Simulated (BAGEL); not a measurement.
# GaH2Br (SMILES [GaH2][Br]) at HF/6-31G(d) (density fitting with qzvpp-jkfit, spherical functions)

What is the vertical ionisation energy of GaH2Br at HF/6-31G* (density fitting with qzvpp-jkfit, spherical functions)? 

Program for the calculation: BAGEL 1.2.2.

3 further runs of the same task are left out: 2 that didn't finish, 1 set aside as unsound or not needed.

## Step 1: The structure to begin with

GaH2Br: 4 atoms, total charge 0, spin state singlet. As SMILES, `[GaH2][Br]`. Geometry: relaxed at PBE0-D4/def2-TZVP.

Bond lengths: Ga1–Br2 2.294 Å, Ga1–H3 1.557 Å, Ga1–H4 1.557 Å. Angles: Br2–Ga1–H3 115.4°, Br2–Ga1–H4 115.4°, H3–Ga1–H4 129.2°.

## Step 2: The energy at HF/6-31G(d) (density fitting with qzvpp-jkfit, spherical functions)

hf.json

```json
{ "bagel": [

{
  "title": "molecule",
  "basis": "6-31gs.json",
  "df_basis": "qzvpp-jkfit",
  "angstrom": true,
  "geometry": [
    { "atom": "Ga", "xyz": [   -0.204200,    0.020100,   -0.098100 ] },
    { "atom": "Br", "xyz": [    1.883000,   -0.317000,    0.792600 ] },
    { "atom": "H", "xyz": [   -1.324000,   -0.909600,    0.453800 ] },
    { "atom": "H", "xyz": [   -0.299300,    1.146100,   -1.168600 ] }
  ]
},
{
  "title": "hf"
},
{
  "title": "print",
  "file": "orbitals.molden",
  "orbitals": true
}

]}
```

The basis set 6-31G* is read from a file made from the Basis Set Exchange's data (not shown).

The run is started by

```bash
BAGEL_NUM_THREADS=1 BAGEL hf.json > hf.out
```

Standard output:

```text
* using 1 threads per process

  ===============================================================
  ===============================================================

  *** Geometry ***

  { "atom" : "Ga", "xyz" : [     -0.385882,      0.037983,     -0.185382 ] },
  { "atom" : "Br", "xyz" : [      3.558354,     -0.599043,      1.497797 ] },
  { "atom" : "H", "xyz" : [     -2.501997,     -1.718895,      0.857558 ] },
  { "atom" : "H", "xyz" : [     -0.565595,      2.165815,     -2.208334 ] },

  Number of auxiliary basis functions:      568

  Since a DF basis is specified, we compute 2- and 3-index integrals:
    o Being stored without compression. Storage requirement is 0.021 GB

  Number of basis functions:       68
  Number of electrons      :       68

    * METHOD: MOLECULE                             0.35

  *** RHF ***

  === Nuclear Repulsion ===
   282.8276995302

      * DIIS with orbital gradients will be used.

  === RHF iteration (6-31gs.json) ===
      0      -4496.21785950          0.00949708           0.09
      1      -4496.26330506          0.00592922           0.09
      2      -4496.27327242          0.00083746           0.09
      3      -4496.27384400          0.00029482           0.09
      4      -4496.27389902          0.00008076           0.09
      5      -4496.27390177          0.00001727           0.09
      6      -4496.27390208          0.00000650           0.09
      7      -4496.27390215          0.00000125           0.09
      8      -4496.27390215          0.00000037           0.09
      9      -4496.27390215          0.00000016           0.09
     10      -4496.27390215          0.00000005           0.09
     11      -4496.27390215          0.00000001           0.09
     12      -4496.27390215          0.00000000           0.09
    * SCF iteration converged.

    * Permanent dipole moment:
           (    0.832927,    -0.134474,     0.355366) a.u.

    * METHOD: HF                                   1.47

    * METHOD: PRINT                                0.01

  ===============================================================
```

Run time: 2 s. Hardware: 1 thread of Arm Neoverse V1, shared host; peak memory 0.12 GiB.

## Step 3: The doublet cation at the same level

calc.json

```json
{ "bagel": [

{
  "title": "molecule",
  "basis": "6-31gs.json",
  "df_basis": "qzvpp-jkfit",
  "angstrom": "true",
  "geometry": [
    { "atom": "Ga", "xyz": [      -0.204200,       0.020100,      -0.098100 ] },
    { "atom": "Br", "xyz": [       1.883000,      -0.317000,       0.792600 ] },
    { "atom": "H", "xyz": [      -1.324000,      -0.909600,       0.453800 ] },
    { "atom": "H", "xyz": [      -0.299300,       1.146100,      -1.168600 ] }
  ]
},

{
  "title": "uhf",
  "charge": 1,
  "nopen": 1
},

{
  "title": "print",
  "file": "orbitals.molden",
  "orbitals": "true"
}

]}
```

The basis set 6-31G* is read from a file made from the Basis Set Exchange's data (not shown).

The run is started by

```bash
BAGEL_NUM_THREADS=1 BAGEL calc.json > calc.out
```

Standard output:

```text
* using 1 threads per process

  ===============================================================
  ===============================================================

  *** Geometry ***

  { "atom" : "Ga", "xyz" : [     -0.385882,      0.037983,     -0.185382 ] },
  { "atom" : "Br", "xyz" : [      3.558354,     -0.599043,      1.497797 ] },
  { "atom" : "H", "xyz" : [     -2.501997,     -1.718895,      0.857558 ] },
  { "atom" : "H", "xyz" : [     -0.565595,      2.165815,     -2.208334 ] },

  Number of auxiliary basis functions:      568

  Since a DF basis is specified, we compute 2- and 3-index integrals:
    o Being stored without compression. Storage requirement is 0.021 GB

  Number of basis functions:       68
  Number of electrons      :       68

    * METHOD: MOLECULE                             0.35

  *** Open-shell HF ***

  === Nuclear Repulsion ===
   282.8276995302

      * DIIS with orbital gradients will be used.

  === UHF iteration (6-31gs.json) ===
      0      -4495.75325815          0.02477015           0.17
      1      -4495.84170096          0.01851927           0.17
      2      -4495.86978141          0.01390849           0.17
      3      -4495.88815067          0.00229689           0.17
      4      -4495.89382987          0.00237427           0.17
      5      -4495.89655399          0.00235830           0.17
      6      -4495.89672833          0.00235875           0.17
      7      -4495.89362430          0.00230959           0.17
      8      -4495.74189258          0.02254684           0.17
      9      -4495.79025510          0.01727086           0.17
     10      -4495.63244917          0.03163309           0.17
     11      -4495.78560458          0.01789500           0.17
     12      -4495.90068192          0.00240909           0.17
     13      -4495.90729810          0.00197109           0.17
     14      -4495.91564267          0.00095986           0.17
     15      -4495.91380141          0.00173417           0.17
     16      -4495.91673228          0.00024651           0.17
     17      -4495.91722985          0.00015552           0.17
     18      -4495.91730922          0.00006575           0.17
     19      -4495.91741497          0.00002743           0.17
     20      -4495.91743783          0.00001001           0.17
     21      -4495.91743792          0.00000149           0.17
     22      -4495.91743795          0.00000047           0.18
     23      -4495.91743796          0.00000014           0.17
     24      -4495.91743796          0.00000008           0.17
     25      -4495.91743796          0.00000007           0.17
     26      -4495.91743796          0.00000005           0.17
     27      -4495.91743796          0.00000003           0.17
     28      -4495.91743796          0.00000002           0.17
     29      -4495.91743796          0.00000002           0.17
     30      -4495.91743796          0.00000001           0.17
     31      -4495.91743796          0.00000000           0.17
    * SCF iteration converged.

    * S^2 (UHF) is 0.7584

    * Permanent dipole moment:
           (   -0.009419,     0.001570,    -0.004094) a.u.

    * METHOD: UHF                                  5.74

    * METHOD: PRINT                                0.01

  ===============================================================
```

It took 6.3 s on 1 thread of Arm Neoverse V1, shared host; peak memory 0.12 GiB.

## Step 4: Summary of results

At HF/6-31G* (density fitting with qzvpp-jkfit, spherical functions):

```
                                          quantity           value
                      singlet GaH2Br: total energy  -4496.27390 Eh
                     singlet GaH2Br: dipole moment          2.33 D
                       singlet GaH2Br: HOMO energy       -10.91 eV
                       singlet GaH2Br: LUMO energy         0.75 eV
                     singlet GaH2Br: HOMO–LUMO gap        11.67 eV
                      doublet cation: total energy  -4495.91744 Eh
                              doublet cation: ⟨S²⟩           0.758
vertical ionisation energy (to the doublet cation)        9.700 eV
```

In words: The vertical ionisation energy comes to 9.70 eV (936 kJ/mol). −ε(HOMO) before ionisation, 10.91 eV, is 1.21 eV above this ionisation energy.
